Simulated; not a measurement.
**TaSiF: a trial structure relaxed**

Aim: relax a trial structure of TaSiF and see where it ends.

Method: DFT PBE, scalar-relativistic, plane waves, PAW.

## 1. The system as given

Symmetry: P4/mmm, No. 123, tetragonal system. Conventional cell: a = 4.072 Å, b = 4.072 Å, c = 2.824 Å, α = 90.00°, β = 90.00°, γ = 90.00°. Ta (site symmetry 4/mmm) is surrounded by 2 Ta at 2.82 Å and 4 Si at 2.88 Å and 8 F at 3.21 Å. Si (site symmetry 4/mmm) is surrounded by 2 F at 1.41 Å. F (site symmetry 4/mmm) has 2 Si at 1.41 Å in its first shell of neighbours.

Coordinates:

```cif
data_structure
_symmetry_space_group_name_H-M 'P4/mmm'
_symmetry_Int_Tables_number 123
_cell_length_a 4.0720
_cell_length_b 4.0720
_cell_length_c 2.8237
_cell_angle_alpha 90.000
_cell_angle_beta 90.000
_cell_angle_gamma 90.000
_cell_volume 46.82
loop_
_atom_site_label
_atom_site_type_symbol
_atom_site_symmetry_multiplicity
_atom_site_Wyckoff_symbol
_atom_site_fract_x
_atom_site_fract_y
_atom_site_fract_z
_atom_site_occupancy
Ta1 Ta 1 a 0.00000 0.00000 0.00000 1
Si1 Si 1 c 0.50000 0.50000 0.00000 1
F1 F 1 d 0.50000 0.50000 0.50000 1
```

Recipe of the guess: random cell by space group and Wyckoff sites (P4/mmm, No. 123). Its size is a rough estimate.

## 2. The guess as it stands, on a coarse mesh

input.yaml reads:

```yaml
crystal:
  lattice:
    - [4.07200853, 0.0, 0.0]
    - [0.0, 4.07200853, 0.0]
    - [0.0, 0.0, 2.82370745]
  atoms:
    - { symbol: Ta, position: [0.0, 0.0, 0.0] }
    - { symbol: Si, position: [0.5, 0.5, 0.0] }
    - { symbol: F, position: [0.5, 0.5, 0.5] }
basis:
  ecutwfc: 420
kpoints:
  mp_grid: { grid: [4, 4, 6] }
hamiltonian:
  xc: pbe
scf:
  occupations: { method: gaussian, width: 0.1 }
  lower_state_search: "off"
output:
  forces: true
  stress: true
  eigenvalues: true
```

Run with:

```console
dft run input.yaml --threads 1 --pin off --max-ram 2560MiB --backend cpu --events-out ev --progress --plain --runs-dir out
```

Log, shortened:

```text
[...]
SCF converged after 6 iterations
Free energy (F): -11368.335611 eV
[...]
E sigma→0 (E₀):  -11368.331441 eV
Entropy (-TS):   -0.008339 eV (-2.780 meV/atom)
Fermi energy:    11.497966 eV
[...]
--- Forces (eV/Å), atoms counted from 1 ---
  atom   1  Ta     0.00000000     0.00000000     0.00000000
  atom   2  Si     0.00000000     0.00000000     0.00000000
  atom   3  F      0.00000000     0.00000000     0.00000000
[...]
--- Stress (GPa, compression-positive) ---
      -10.640932       0.000000       0.000000
        0.000000     -10.640932       0.000000
        0.000000       0.000000     156.257452
  P = ⅓ Tr σ = 44.9919 GPa (449.919 kbar)
--- Band table (eV; the first three rows and the last of 24) ---
  k-point 0: bands = ["-56.2637", "-22.7220", "-22.7220", "-22.3603", "-20.2684", "-3.5691", "-0.2144", "-0.2144", "4.6698", "8.9486", "9.9219", "11.7104", "14.1381", "14.1381", "15.2809", "15.2809"]
[...]
```

Run time: 2.8 s. Hardware: 1 thread of Arm Neoverse N1, shared host; peak memory 0.29 GiB.

The probe gives pressure 45.0 GPa, largest force 0.00 eV/Å, gap on this mesh none (metal). A cheap, loose relaxation comes first.

## 3. Spin check on a coarse mesh

Edit input.yaml of step 2 so:

```diff
@@ -6,3 +6,3 @@
   atoms:
-    - { symbol: Ta, position: [0.0, 0.0, 0.0] }
+    - { symbol: Ta, position: [0.0, 0.0, 0.0], spin: 1.0 }
     - { symbol: Si, position: [0.5, 0.5, 0.0] }
@@ -22 +22,4 @@
   eigenvalues: true
+  populations: true
+magnetization:
+  spin_polarized: true
```

Run with:

```console
dft run input.yaml --threads 1 --pin off --max-ram 2560MiB --backend cpu --events-out ev --progress --plain --runs-dir out
```

Log, shortened:

```text
[...]
SCF converged after 17 iterations
Magnetization: -0.0000 μB (12.0000 up, 12.0000 down)
Absolute magnetization: 0.0000 μB (∫|ρ↑−ρ↓|, with the PAW one-centre terms)
Spin contamination: 0.0000 ħ² per cell (⟨S²⟩ above its minimum at these occupations)
Per-site moments (μB) at R_I (Å): [(-1.1250604759727993e-6, 1.164779323125), (1.0221323272490658e-7, 0.5823896615625), (2.0195435670568733e-8, 0.5823896615625)]
[...]
--- Band table (eV; the first three rows and the last of 48) ---
  k-point 0 ↑: bands = ["-56.2639", "-22.7222", "-22.7222", "-22.3604", "-20.2686", "-3.5693", "-0.2146", "-0.2146", "4.6698", "8.9486", "9.9219", "11.7103", "14.1380", "14.1380", "15.2808", "15.2808", "17.1511"]
[...]
--- Löwdin populations: 3 sites ---
  site symbol       q [e]    m [muB]
     0     Ta     12.8320    -0.0000
     1     Si      3.5723     0.0000
     2      F      7.3615     0.0000
  spilling = 0.009757 (of n_electrons = 24.000000)
```

Wall time 9.4 s (1 thread of Arm Neoverse N1, shared host); peak memory 0.31 GiB.

Per atom:

```
atom  Löwdin electrons
 Ta1             12.83
 Si2              3.57
  F3              7.36
```

The Löwdin counts miss 0.23 of the 24 electrons, which the atomic orbitals do not span, so they are no charges.

The same cell is solved with trial moments on Ta. The largest site moment that stays is 0.00 μB and the cell's total 0.00 μB. The workflow keeps spin only above 0.25 μB on a site, so the next run goes without spin.

## 4. Rough relaxation on the coarse mesh

Edit input.yaml of step 3 so:

```diff
@@ -6,3 +6,3 @@
   atoms:
-    - { symbol: Ta, position: [0.0, 0.0, 0.0], spin: 1.0 }
+    - { symbol: Ta, position: [0.0, 0.0, 0.0] }
     - { symbol: Si, position: [0.5, 0.5, 0.0] }
@@ -22,4 +22,6 @@
   eigenvalues: true
-  populations: true
-magnetization:
-  spin_polarized: true
+relax:
+  adjacent_minimum: "off"
+  f_tol: 0.04
+  max_steps: 70
+  cell: { stress_tol: 0.4 }
```

Run with:

```console
dft run input.yaml --threads 1 --pin off --max-ram 2560MiB --backend cpu --events-out ev --progress --plain --runs-dir out
```

Log:

```text
Warning: RAYON_NUM_THREADS=1 ignored (pool sized by the plan → 1); use --threads N
Engine: dft, aarch64-unknown-linux-gnu
Pseudopotentials: kind: paw
Pseudopotential: Ta, paw, valence charge 13, recommended cutoff 420 eV (normal), Ta.paw
Pseudopotential: Si, paw, valence charge 4, recommended cutoff 420 eV (normal), Si.paw
Pseudopotential: F, paw, valence charge 7, recommended cutoff 420 eV (normal), F.paw
Functional definition: PBE
  parameter kappa = 0.804
  parameter beta = 0.06672455060314922
  exchange = pbe_x(kappa = kappa, mu = beta*pi^2/3)
  correlation = pbe_c(beta = beta)
Crystal: 3 atoms, lattice volume = 46.821 Å³
Basis set: ecut = 420 eV, 929 PW (Γ), exchange–correlation on 60×60×40 points (8 copies of the dense FFT grid, shifted against one another)
Bands: 16, of which v1, the nominal top of the filled ones, is band 12 counted from 1 (11 counted from 0)
Symmetry: 16 space group operations
Space group: P4/mmm (ITA 123), of the structure as read, at distance tolerance 3.6e-5 Å
k-points: 24 of 96
Non-local potential: Ta, projectors of the file, l = 0: 3, l = 1: 2, l = 2: 2, l = 3: 1
Non-local potential: Si, projectors of the file, l = 0: 2, l = 1: 2, l = 2: 2
Non-local potential: F, projectors of the file, l = 0: 2, l = 1: 2, l = 2: 1
PAW form: soft (Blöchl's): semilocal exchange-correlation on the pseudo side does not see the compensation charge
PAW one-centre angular grid: Ta, 590 points (default); XC on 64 Gauss nodes
PAW one-centre angular grid: Si, 110 points (default); XC on 64 Gauss nodes
PAW one-centre angular grid: F, 110 points (default); XC on 64 Gauss nodes
Initial density: superposition of atomic densities (neutral atoms: chi_scale 0, normalization atom), corrected by the library's trained network
Initial wavefunctions: pseudopotential atomic-orbital guess
Functional: x = pbe(κ = 0.804, μ = 0.2195149727645171), c = pbe(β = 0.06672455060314922)
SCF iter   1: F=—  HF=-11368.413521 eV  |F-HF|=—  |Δ(HF+E_count)|=         —  Δρ=2.06e-2  dr2=2.19e-1  ethr=1.77e-3  ⟨swp⟩=5.3  Hψ=2157  notcnv=0
preconditioner: auto → Kerker (q_TF=auto, 2.441 Å⁻¹)  [metal: Δε(μ)=0.088 eV  Ē_g=8.983 eV  σ=0.100 eV  W_gap=0.43  n_scr=10 (ndim 8)  ℏωp=20.3 eV  f_vac=0.000  D(μ)=2.38/eV (n_scr^D=18)]
SCF iter   2: F=—  HF=-11368.367073 eV  |F-HF|=—  |Δ(HF+E_count)|=   4.64e-2  Δρ=1.25e-2  dr2=8.61e-2  ethr=9.13e-4  ⟨swp⟩=1.1  Hψ=582  notcnv=0
preconditioner: auto → none  [insulator: Δε(μ)=0.159 eV  Ē_g=8.979 eV  σ=0.100 eV  W_gap=0.70  n_scr=10 (ndim 8)  ℏωp=20.3 eV  f_vac=0.000  D(μ)=2.00/eV (n_scr^D=18)  ε∞_Penn≈6.1]
SCF iter   3: F=—  HF=-11368.336431 eV  |F-HF|=—  |Δ(HF+E_count)|=   3.06e-2  Δρ=1.19e-3  dr2=3.65e-4  ethr=3.59e-4  ⟨swp⟩=2.5  Hψ=632  notcnv=0
SCF iter   4: F=—  HF=-11368.336395 eV  |F-HF|=—  |Δ(HF+E_count)|=   3.67e-5  Δρ=2.70e-4  dr2=2.71e-5  ethr=1.52e-6  ⟨swp⟩=2.1  Hψ=719  notcnv=0
SCF iter   5: F=—  HF=-11368.335611 eV  |F-HF|=—  |Δ(HF+E_count)|=   7.83e-4  Δρ=1.02e-4  dr2=2.31e-6  ethr=1.13e-7  ⟨swp⟩=2.0  Hψ=572  notcnv=0
SCF iter   6: F=-11368.335611 eV  HF=-11368.335611 eV  |F-HF|=7.76e-9  |Δ(HF+E_count)|=   5.67e-7  Δρ=1.87e-5  dr2=5.43e-8  ethr=4.17e-10  ⟨swp⟩=3.8  Hψ=1690  notcnv=0
SCF 1 converged in 6 iterations: F = -11368.335611 eV  dr2 = 5.43e-8
relax step   1: F+E_penalty+E_count = -11368.33561092 eV  Δ(F+E_penalty+E_count) = +0.000e0 eV  max|allowed force component| = 3.274e-29 eV/Å  Δτ_max = 0.0000 Å  P = +44.992 GPa  Ω = 46.821 Å³  (6 SCF iters, dr2 threshold 1.00e-7 eV, accepted)
Crystal: 3 atoms, lattice volume = 48.174 Å³
Initial density: handed on by an earlier stage of this run
Initial wavefunctions: those handed on with the density
iter 1 solved again at ethr=1.05e-3 eV; its pass at ethr=3.10e-3 eV (dr2=2.51e-1 eV) is discarded
SCF iter   1: F=—  HF=-11370.290837 eV  |F-HF|=—  |Δ(HF+E_count)|=         —  Δρ=1.73e-2  dr2=2.51e-1  ethr=1.05e-3  ⟨swp⟩=1.0  Hψ=2480  notcnv=0
preconditioner: auto → Kerker (q_TF=auto, 2.429 Å⁻¹)  [metal: Δε(μ)=0.038 eV  Ē_g=8.532 eV  σ=0.100 eV  W_gap=0.21  n_scr=10 (ndim 8)  ℏωp=20.0 eV  f_vac=0.000  D(μ)=3.21/eV (n_scr^D=30)]
SCF iter   2: F=—  HF=-11370.238727 eV  |F-HF|=—  |Δ(HF+E_count)|=   5.21e-2  Δρ=7.66e-3  dr2=6.13e-2  ethr=1.05e-3  ⟨swp⟩=2.6  Hψ=558  notcnv=0
SCF iter   3: F=—  HF=-11370.221743 eV  |F-HF|=—  |Δ(HF+E_count)|=   1.70e-2  Δρ=2.67e-3  dr2=3.70e-3  ethr=2.56e-4  ⟨swp⟩=2.0  Hψ=478  notcnv=0
SCF iter   4: F=—  HF=-11370.220746 eV  |F-HF|=—  |Δ(HF+E_count)|=   9.97e-4  Δρ=1.08e-3  dr2=6.39e-4  ethr=1.54e-5  ⟨swp⟩=2.7  Hψ=782  notcnv=0
SCF iter   5: F=—  HF=-11370.220597 eV  |F-HF|=—  |Δ(HF+E_count)|=   1.49e-4  Δρ=2.96e-4  dr2=2.72e-5  ethr=2.66e-6  ⟨swp⟩=2.0  Hψ=565  notcnv=0
SCF iter   6: F=—  HF=-11370.219666 eV  |F-HF|=—  |Δ(HF+E_count)|=   9.31e-4  Δρ=4.06e-5  dr2=4.39e-7  ethr=1.13e-7  ⟨swp⟩=2.4  Hψ=608  notcnv=0
SCF iter   7: F=-11370.219666 eV  HF=-11370.219666 eV  |F-HF|=2.78e-9  |Δ(HF+E_count)|=   2.46e-7  Δρ=5.71e-6  dr2=1.87e-8  ethr=1.25e-9  ⟨swp⟩=5.5  Hψ=1635  notcnv=0
SCF 2 converged in 7 iterations: F = -11370.219666 eV  dr2 = 1.87e-8
relax step   2: F+E_penalty+E_count = -11370.21966588 eV  Δ(F+E_penalty+E_count) = -1.884e0 eV  max|allowed force component| = 4.470e-30 eV/Å  Δτ_max = 0.0000 Å  P = +27.756 GPa  Ω = 48.174 Å³  energy of the carried Pulay correction = -4.604e-4 eV  (7 SCF iters, dr2 threshold 3.00e-7 eV, accepted)
Crystal: 3 atoms, lattice volume = 49.218 Å³
Basis set: ecut = 420 eV, 979 PW (Γ), exchange–correlation on 60×60×40 points (8 copies of the dense FFT grid, shifted against one another)
iter 1 solved again at ethr=6.87e-4 eV; its pass at ethr=3.10e-3 eV (dr2=1.65e-1 eV) is discarded
SCF iter   1: F=—  HF=-11371.592471 eV  |F-HF|=—  |Δ(HF+E_count)|=         —  Δρ=1.36e-2  dr2=1.65e-1  ethr=6.87e-4  ⟨swp⟩=1.0  Hψ=2587  notcnv=0
preconditioner: auto → none  [insulator: Δε(μ)=0.136 eV  Ē_g=8.054 eV  σ=0.100 eV  W_gap=0.54  n_scr=10 (ndim 8)  ℏωp=19.8 eV  f_vac=0.000  D(μ)=1.35/eV (n_scr^D=6)  ε∞_Penn≈7.0]
SCF iter   2: F=—  HF=-11371.547706 eV  |F-HF|=—  |Δ(HF+E_count)|=   4.48e-2  Δρ=4.10e-3  dr2=1.29e-2  ethr=6.87e-4  ⟨swp⟩=2.2  Hψ=591  notcnv=0
SCF iter   3: F=—  HF=-11371.544157 eV  |F-HF|=—  |Δ(HF+E_count)|=   3.55e-3  Δρ=1.73e-3  dr2=5.93e-4  ethr=5.38e-5  ⟨swp⟩=1.7  Hψ=567  notcnv=0
SCF iter   4: F=—  HF=-11371.544085 eV  |F-HF|=—  |Δ(HF+E_count)|=   7.21e-5  Δρ=3.97e-4  dr2=4.42e-5  ethr=2.47e-6  ⟨swp⟩=2.1  Hψ=586  notcnv=0
SCF iter   5: F=—  HF=-11371.543066 eV  |F-HF|=—  |Δ(HF+E_count)|=   1.02e-3  Δρ=7.50e-5  dr2=1.06e-6  ethr=1.84e-7  ⟨swp⟩=2.0  Hψ=557  notcnv=0
SCF iter   6: F=-11371.543067 eV  HF=-11371.543067 eV  |F-HF|=6.11e-9  |Δ(HF+E_count)|=   7.81e-7  Δρ=1.26e-5  dr2=4.16e-8  ethr=1.25e-9  ⟨swp⟩=6.2  Hψ=1710  notcnv=0
SCF 3 converged in 6 iterations: F = -11371.543067 eV  dr2 = 4.16e-8
relax step   3: F+E_penalty+E_count = -11371.54306692 eV  Δ(F+E_penalty+E_count) = -1.323e0 eV  max|allowed force component| = 8.020e-30 eV/Å  Δτ_max = 0.0000 Å  P = +16.221 GPa  Ω = 49.218 Å³  energy of the carried Pulay correction = -3.889e-4 eV  (6 SCF iters, dr2 threshold 3.00e-7 eV, accepted)
[... from here on, the SCF cycles and remarks between the steps are left out ...]
relax step   4: F+E_penalty+E_count = -11372.50317915 eV  Δ(F+E_penalty+E_count) = -9.601e-1 eV  max|allowed force component| = 1.249e-29 eV/Å  Δτ_max = 0.0000 Å  P = +9.462 GPa  Ω = 49.470 Å³  energy of the carried Pulay correction = +8.432e-4 eV  (7 SCF iters, dr2 threshold 3.00e-7 eV, accepted)
relax step   5: F+E_penalty+E_count = -11373.12261873 eV  Δ(F+E_penalty+E_count) = -6.194e-1 eV  max|allowed force component| = 1.788e-29 eV/Å  Δτ_max = 0.0000 Å  P = +5.879 GPa  Ω = 49.278 Å³  energy of the carried Pulay correction = +2.686e-3 eV  (7 SCF iters, dr2 threshold 3.00e-7 eV, accepted)
relax step   6: F+E_penalty+E_count = -11373.44415590 eV  Δ(F+E_penalty+E_count) = -3.215e-1 eV  max|allowed force component| = 2.301e-30 eV/Å  Δτ_max = 0.0000 Å  P = +2.269 GPa  Ω = 49.695 Å³  energy of the carried Pulay correction = +3.746e-3 eV  (6 SCF iters, dr2 threshold 3.00e-7 eV, accepted)
relax step   7: F+E_penalty+E_count = -11373.53941506 eV  Δ(F+E_penalty+E_count) = -9.526e-2 eV  max|allowed force component| = 2.104e-30 eV/Å  Δτ_max = 0.0000 Å  P = -0.426 GPa  Ω = 50.118 Å³  energy of the carried Pulay correction = +4.809e-3 eV  (6 SCF iters, dr2 threshold 3.00e-7 eV, accepted)
relax step   8: F+E_penalty+E_count = -11373.53986144 eV  Δ(F+E_penalty+E_count) = -4.464e-4 eV  max|allowed force component| = 1.972e-31 eV/Å  Δτ_max = 0.0000 Å  P = +0.135 GPa  Ω = 49.914 Å³  energy of the carried Pulay correction = +5.059e-3 eV  (5 SCF iters, dr2 threshold 3.00e-7 eV, accepted)
relax step   9: F+E_penalty+E_count = -11373.71949773 eV  Δ(F+E_penalty+E_count) = -1.796e-1 eV  max|allowed force component| = 2.169e-30 eV/Å  Δτ_max = 0.0000 Å  P = +3.842 GPa  Ω = 49.914 Å³  stress off target by 9.75e0 GPa  SCF on the basis re-selected at this cell (its energy is not comparable with the rows above)  (7 SCF iters)
relax step  10: F+E_penalty+E_count = -11373.77504638 eV  Δ(F+E_penalty+E_count) = -5.555e-2 eV  max|allowed force component| = 6.245e-30 eV/Å  Δτ_max = 0.0000 Å  P = +1.031 GPa  Ω = 51.252 Å³  energy of the carried Pulay correction = -1.920e-3 eV  (6 SCF iters, dr2 threshold 3.00e-7 eV, accepted)
relax step  11: F+E_penalty+E_count = -11373.77962598 eV  Δ(F+E_penalty+E_count) = -4.580e-3 eV  max|allowed force component| = 2.367e-30 eV/Å  Δτ_max = 0.0000 Å  P = -0.148 GPa  Ω = 51.926 Å³  energy of the carried Pulay correction = -3.093e-3 eV  (6 SCF iters, dr2 threshold 3.00e-7 eV, accepted)
Basis set: ecut = 420 eV, 1013 PW (Γ), exchange–correlation on 50×50×54 points (8 copies of the dense FFT grid, shifted against one another)
iter 1 solved again at ethr=1.45e-7 eV; its pass at ethr=3.10e-3 eV (dr2=3.49e-5 eV) is discarded
SCF iter   1: F=—  HF=-11373.784245 eV  |F-HF|=—  |Δ(HF+E_count)|=         —  Δρ=4.83e-4  dr2=1.32e-5  ethr=1.45e-7  ⟨swp⟩=3.2  Hψ=3066  notcnv=0
preconditioner: auto → Kerker (q_TF=auto, 2.399 Å⁻¹)  [metal: Δε(μ)=0.031 eV  Ē_g=6.582 eV  σ=0.100 eV  W_gap=0.17  n_scr=14 (ndim 8)  ℏωp=19.3 eV  f_vac=0.000  D(μ)=2.71/eV (n_scr^D=26)]
SCF iter   2: F=—  HF=-11373.784368 eV  |F-HF|=—  |Δ(HF+E_count)|=   1.23e-4  Δρ=2.28e-4  dr2=3.61e-6  ethr=5.48e-8  ⟨swp⟩=2.0  Hψ=543  notcnv=0
SCF iter   3: F=—  HF=-11373.784431 eV  |F-HF|=—  |Δ(HF+E_count)|=   6.25e-5  Δρ=9.54e-5  dr2=5.02e-7  ethr=1.51e-8  ⟨swp⟩=2.0  Hψ=452  notcnv=0
SCF iter   4: F=—  HF=-11373.784446 eV  |F-HF|=—  |Δ(HF+E_count)|=   1.55e-5  Δρ=4.62e-6  dr2=1.22e-8  ethr=2.09e-9  ⟨swp⟩=2.0  Hψ=508  notcnv=0
SCF iter   5: F=-11373.784446 eV  HF=-11373.784446 eV  |F-HF|=4.55e-11  |Δ(HF+E_count)|=   1.63e-8  Δρ=1.39e-6  dr2=1.67e-9  ethr=8.00e-12  ⟨swp⟩=5.0  Hψ=1361  notcnv=0
SCF 12 converged in 5 iterations: F = -11373.784446 eV  dr2 = 1.67e-9
relax step  12: F+E_penalty+E_count = -11373.78444635 eV  Δ(F+E_penalty+E_count) = -4.820e-3 eV  max|allowed force component| = 2.958e-31 eV/Å  Δτ_max = 0.0000 Å  P = -0.075 GPa  Ω = 51.926 Å³  stress off target by 1.10e-1 GPa  SCF on the basis re-selected at this cell (its energy is not comparable with the rows above)  (5 SCF iters)
basis re-selected at this cell: Δ(F+E_penalty+E_count) = -4.820e-3 eV, ΔP = +0.072 GPa vs the last step (what re-selecting the basis moved, of the pressure what is left beyond the Pulay correction that the steps carried, after the strain that the cell walked since its last selection, with what the two solves' SCF thresholds leave and, on support functions, any second-order correction that the steps lacked; it is no measure of the basis error at this ecutwfc). The dense FFT grid was sized anew with the basis: this SCF ran on 25×25×27 points, the steps before it on 25×25×25, so part of this shift can come from that change (see relax.cell in the input reference). This SCF's stress stands 1.10e-1 GPa from its target on what of the cell is left free (relax.cell.stress_tol is 4.00e-1 GPa) and its largest allowed force component is 2.96e-31 eV/Å (relax.f_tol is 4.00e-2 eV/Å): within both
SCF converged after 5 iterations
Free energy (F): -11373.784446 eV
Harris-Foulkes:  -11373.784446 eV  (|F-HF|=4.55e-11)
Internal energy: -11373.770899 eV  (E = F + TS)
E sigma→0 (E₀):  -11373.777672 eV
Entropy (-TS):   -0.013548 eV (-4.516 meV/atom)
Fermi energy:    9.949500 eV
--- Per-component energies (eV) ---
  E_band       = -227.083990
  E_kinetic    = 610.626172
  E_local      = -1472.091010  (includes V_loc(G=0)·N_el)
  E_nonlocal   = 112.745127
  E_hartree    = 525.861986
  E_xc         = -351.180373
  E_vxc        = -350.058550  (∫ρ·V_xc dr)
  E_paw        = -9108.785519  (= ΣΔE_a)
  E_vpaw       = -180.032642  (= ΣTr[D̂ρ^β])
  E_aug_tail   = 0.002198  (compensation charges beyond the density's cutoff)
  E_ewald      = -1690.949479
  E_smearing   = -0.013548  (= −TS)
  E_closure    = 0.000000  (closes the sum)
  Σ components = -11373.784446   (vs F -11373.784446, Δ=0.00e0)
--- Forces (eV/Å), atoms counted from 1 ---
  atom   1  Ta    -0.00000000    -0.00000000     0.00000000
  atom   2  Si    -0.00000000     0.00000000     0.00000000
  atom   3  F      0.00000000     0.00000000     0.00000000
  max |Σ_I F_I| component: 8.87e-31 eV/Å
--- Stress (GPa, compression-positive) ---
       -0.110259       0.000000       0.000000
        0.000000      -0.110259       0.000000
        0.000000       0.000000      -0.005651
  P = ⅓ Tr σ = -0.0754 GPa (-0.754 kbar)
--- Band table (eV; the first three rows and the last of 24) ---
  k-point 0: bands = ["-58.7182", "-25.2793", "-25.0994", "-25.0994", "-15.3088", "1.0333", "1.3242", "3.7065", "3.7065", "7.7460", "8.3373", "9.9961", "11.1711", "11.1711", "12.0200", "12.0200"]
  k-point 1: bands = ["-58.7180", "-25.2876", "-25.0988", "-25.0988", "-15.2888", "-0.1699", "2.7758", "3.7336", "3.7336", "7.8066", "8.6987", "10.0164", "11.0650", "11.0650", "11.8183", "11.8183"]
  k-point 2: bands = ["-58.7177", "-25.3043", "-25.0975", "-25.0975", "-15.2484", "-1.0661", "3.7890", "3.7890", "4.3183", "7.9336", "9.4276", "10.0577", "10.9017", "10.9017", "11.4050", "11.4050"]
  k-point 23: bands = ["-58.7146", "-25.3013", "-25.1554", "-25.1554", "-15.1896", "-0.6798", "3.2973", "3.2973", "6.3391", "8.0917", "8.0917", "9.9061", "9.9061", "11.2137", "12.4138", "12.7006"]
--- Relaxed structure (10 steps of the walk, 10 accepted, 2 SCFs on fresh bases) ---
  F+E_penalty+E_count = -11373.78444635 eV   max|allowed force component| = 2.958e-31 eV/Å   (the final SCF, on the basis selected at the relaxed cell)
  cell:  # Å, volume = 51.9258 Å³
    - [3.682950740354024, -4.351778756091221e-34, 0.0]
    - [-1.3055336268273664e-33, 3.682950740354024, 0.0]
    - [0.0, 0.0, 3.82816961374919]
  atoms:
    - { symbol: Ta, position: [7.467106298343101e-37, 7.698047730250622e-38, 0.0] }
    - { symbol: Si, position: [0.5, 0.5, 0.0] }
    - { symbol: F, position: [0.5, 0.5, 0.49999999999999994] }
```

Wall time 31 s (1 thread of Arm Neoverse N1, shared host); peak memory 0.32 GiB.

The steps of the relaxation:

| step | energy from step 1 (eV/cell) | largest force component (eV/Å) | pressure (GPa) | volume (Å³) |
| --- | --- | --- | --- | --- |
| 1 | 0.0000 | 0.0000 | 44.99 | 46.82 |
| 2 | -1.8841 | 0.0000 | 27.76 | 48.17 |
| 3 | -3.2075 | 0.0000 | 16.22 | 49.22 |
| 4 | -4.1676 | 0.0000 | 9.46 | 49.47 |
| 5 | -4.7870 | 0.0000 | 5.88 | 49.28 |
| 6 | -5.1085 | 0.0000 | 2.27 | 49.70 |
| 7 | -5.2038 | 0.0000 | -0.43 | 50.12 |
| 8 | -5.2042 | 0.0000 | 0.13 | 49.91 |
| 9 | -5.3839 | 0.0000 | 3.84 | 49.91 |
| 10 | -5.4394 | 0.0000 | 1.03 | 51.25 |
| 11 | -5.4440 | 0.0000 | -0.15 | 51.93 |
| 12 | -5.4488 | 0.0000 | -0.08 | 51.93 |

Step 1 is the start. Steps 9, 12 each repeat the geometry before them on a plane-wave basis chosen anew, so the energy can jump there without any move.

|  | before | after | change |
| --- | --- | --- | --- |
| a (Å) | 4.072 | 3.683 | -9.6 % |
| b (Å) | 4.072 | 3.683 | -9.6 % |
| c (Å) | 2.824 | 3.828 | +35.6 % |
| volume (Å³/atom) | 15.61 | 17.31 | +10.9 % |
| shortest distance (Å) | 1.412 | 1.914 | +35.6 % |
| space group (0.01 Å) | P4/mmm | P4/mmm | same |

Forces and stress were held to the start's 16 operations: a distortion of lower symmetry was not tested.

(Continued in part 2 of 2.)
